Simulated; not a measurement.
**CH4Cl2Si: rigid scan of one bond length**

How does the energy of CH4Cl2Si change as one bond is stretched? Aim: a rigid scan of one bond length, for CH4Cl2Si, run from a script.

Computed with an electronic-structure code through its Python package. Level of theory: B3LYP/6-31G*.

## 1. Starting point

Bond lengths: Cl1–C2 1.717 Å, C2–Si3 1.831 Å, Si3–Cl4 2.150 Å, C2–H5 1.083 Å, C2–H6 1.099 Å, Si3–H7 1.483 Å, Si3–H8 1.438 Å. Angles: Cl1–C2–Si3 108.2°, Cl1–C2–H5 108.0°, Cl1–C2–H6 107.7°, Si3–C2–H5 113.0°, Si3–C2–H6 113.0°, H5–C2–H6 106.6°, C2–Si3–Cl4 107.3°, C2–Si3–H7 112.5°, C2–Si3–H8 113.4°, Cl4–Si3–H7 104.3°, Cl4–Si3–H8 105.5°, H7–Si3–H8 113.1°.

The script reads ch4cl2si.xyz:

```xyz
8

Cl   -1.60050    1.54210   -0.16130
C     0.00570    0.93720   -0.20320
Si   -0.04810   -0.85650    0.16100
Cl    1.97840   -1.57480    0.13300
H     0.59420    1.49790    0.51290
H     0.42140    1.16160   -1.19540
H    -0.51820   -1.14290    1.53840
H    -0.74070   -1.62160   -0.84110
```

## 2. Script

run_scan.py

```python
"""Potential curve of CH4Cl2Si along one bond."""

import warnings

import dft
import matplotlib.pyplot as plt
import numpy as np

BASIS = "6-31G*"
FUNCTIONAL = "B3LYP"

warnings.simplefilter("ignore", dft.DeckWarning)

molecule = dft.Crystal.molecule_from_extxyz("ch4cl2si.xyz")

symbols = [site.symbol for site in molecule.cartesian_sites]
start = np.array([site.position_ang for site in molecule.cartesian_sites])
axis = (start[7] - start[2]) / np.linalg.norm(start[7] - start[2])
moving = [7]
lengths, energies = [1.266, 1.323, 1.381, 1.438, 1.496, 1.554, 1.611, 1.697], []
for length in lengths:
    xyz = start.copy()
    xyz[moving] += (length - np.linalg.norm(start[7] - start[2])) * axis
    point = dft.Crystal.molecule()
    for symbol, place in zip(symbols, xyz):
        point = point.atom(symbol, place.tolist())
    calculation = (
        point.calculation()
        .basis(gaussian=BASIS)
        .functional(FUNCTIONAL)
    )
    rep = calculation.run().report
    energies.append(rep["free_energy_ev"])
    print(f"r = {length:6.3f} A  E = {energies[-1]:.5f} eV  <S^2> = {abs(rep['mean_field']['state']['spin_squared']):.3f}")

# quartic fit about the minimum
fit = np.polynomial.Polynomial.fit(lengths, np.array(energies) - min(energies), 4).convert()
roots = [r.real for r in fit.deriv().roots() if abs(r.imag) < 1e-9 and fit.deriv(2)(r.real) > 0]
r_e = min(roots, key=lambda r: abs(r - lengths[int(np.argmin(energies))]))
print(f"minimum of the fit at {r_e:.4f} A, force constant {fit.deriv(2)(r_e):.2f} eV/A^2")
plt.figure(figsize=(4.5, 3))
plt.plot(lengths, np.array(energies) - min(energies), "o-")
plt.xlabel("bond length (A)")
plt.ylabel("E - E(min) (eV)")
plt.tight_layout()
plt.savefig("scan.png", dpi=100)
```

## 3. The input behind the calls

The engine receives this input (first run):

```yaml
crystal:
  periodic: [false, false, false]
  atoms:
    - { symbol: Cl, position_ang: [-1.6005, 1.5421, -0.1613] }
    - { symbol: C, position_ang: [0.0057, 0.9372, -0.2032] }
    - { symbol: Si, position_ang: [-0.0481, -0.8565, 0.161] }
    - { symbol: Cl, position_ang: [1.9784, -1.5748, 0.133] }
    - { symbol: H, position_ang: [0.5942, 1.4979, 0.5129] }
    - { symbol: H, position_ang: [0.4214, 1.1616, -1.1954] }
    - { symbol: H, position_ang: [-0.5182, -1.1429, 1.5384] }
    - { symbol: H, position_ang: [-0.6576465235839064, -1.529852649717076, -0.7209326758351611] }
basis:
  gaussian:
    orbitals: "6-31G*"
hamiltonian:
  xc: b3lyp
```

## 4. Running it

The run is started by

```bash
python run_scan.py
```

The log of the run:

```text
r =  1.266 A  E = -34025.65727 eV  <S^2> = 0.000
r =  1.323 A  E = -34025.96249 eV  <S^2> = 0.000
r =  1.381 A  E = -34026.14892 eV  <S^2> = 0.000
r =  1.438 A  E = -34026.23642 eV  <S^2> = 0.000
r =  1.496 A  E = -34026.24951 eV  <S^2> = 0.000
r =  1.554 A  E = -34026.20330 eV  <S^2> = 0.000
r =  1.611 A  E = -34026.11360 eV  <S^2> = 0.000
r =  1.697 A  E = -34025.91813 eV  <S^2> = 0.000
minimum of the fit at 1.4776 A, force constant 19.03 eV/A^2
```

It took 38 s on 1 thread of Arm Neoverse N1, shared host; peak memory 0.26 GiB.

## 5. What changed from run to run

The engine's inputs for some of the other runs:

Run 2, against run 1:

```diff
@@ -11 +11 @@
-    - { symbol: H, position_ang: [-0.6576465235839064, -1.529852649717076, -0.7209326758351611] }
+    - { symbol: H, position_ang: [-0.6850905613755989, -1.560169475178271, -0.7606405451263176] }
```

Run 3, against run 1:

```diff
@@ -11 +11 @@
-    - { symbol: H, position_ang: [-0.6576465235839064, -1.529852649717076, -0.7209326758351611] }
+    - { symbol: H, position_ang: [-0.713016073514514, -1.5910181747703647, -0.8010450437032839] }
```

Run 8, against run 1:

```diff
@@ -11 +11 @@
-    - { symbol: H, position_ang: [-0.6576465235839064, -1.529852649717076, -0.7209326758351611] }
+    - { symbol: H, position_ang: [-0.8651619672368793, -1.7590904001341847, -1.0211798980191693] }
```

## 6. What each run gave

From the records of these 8 runs:

| run | distance (Å) | energy from run 5 (eV) | SCF cycles | CPU time (s) |
| --- | --- | --- | --- | --- |
| 1 | 1.27 | 0.5922 | 16 | 4.4 |
| 2 | 1.32 | 0.2870 | 16 | 4.4 |
| 3 | 1.38 | 0.1006 | 16 | 4.5 |
| 4 | 1.44 | 0.0131 | 16 | 4.4 |
| 5 | 1.50 | 0.0000 | 16 | 4.4 |
| 6 | 1.55 | 0.0462 | 16 | 4.4 |
| 7 | 1.61 | 0.1359 | 16 | 4.4 |
| 8 | 1.70 | 0.3314 | 16 | 4.5 |

## 7. Results

```
                        quantity     value
bond length at the fit's minimum  1.4776 Å
                   runs compared         8
                 range of energy  0.592 eV
      lowest point, distance (Å)      1.50
```

The lowest point, at 1.50, lies inside the range. The ends stand 0.592 and 0.331 eV above it. The distance scanned is the script's pair 2, 7. The rest of the molecule is held rigid at a force-field or estimated start geometry, and the basis set is modest; single-reference methods fail as a bond breaks. b3lyp holds the VWN-RPA fit, as in Gaussian; the form of ORCA and Turbomole is b3lyp5. The orbitals are restricted, so S² is zero by construction.
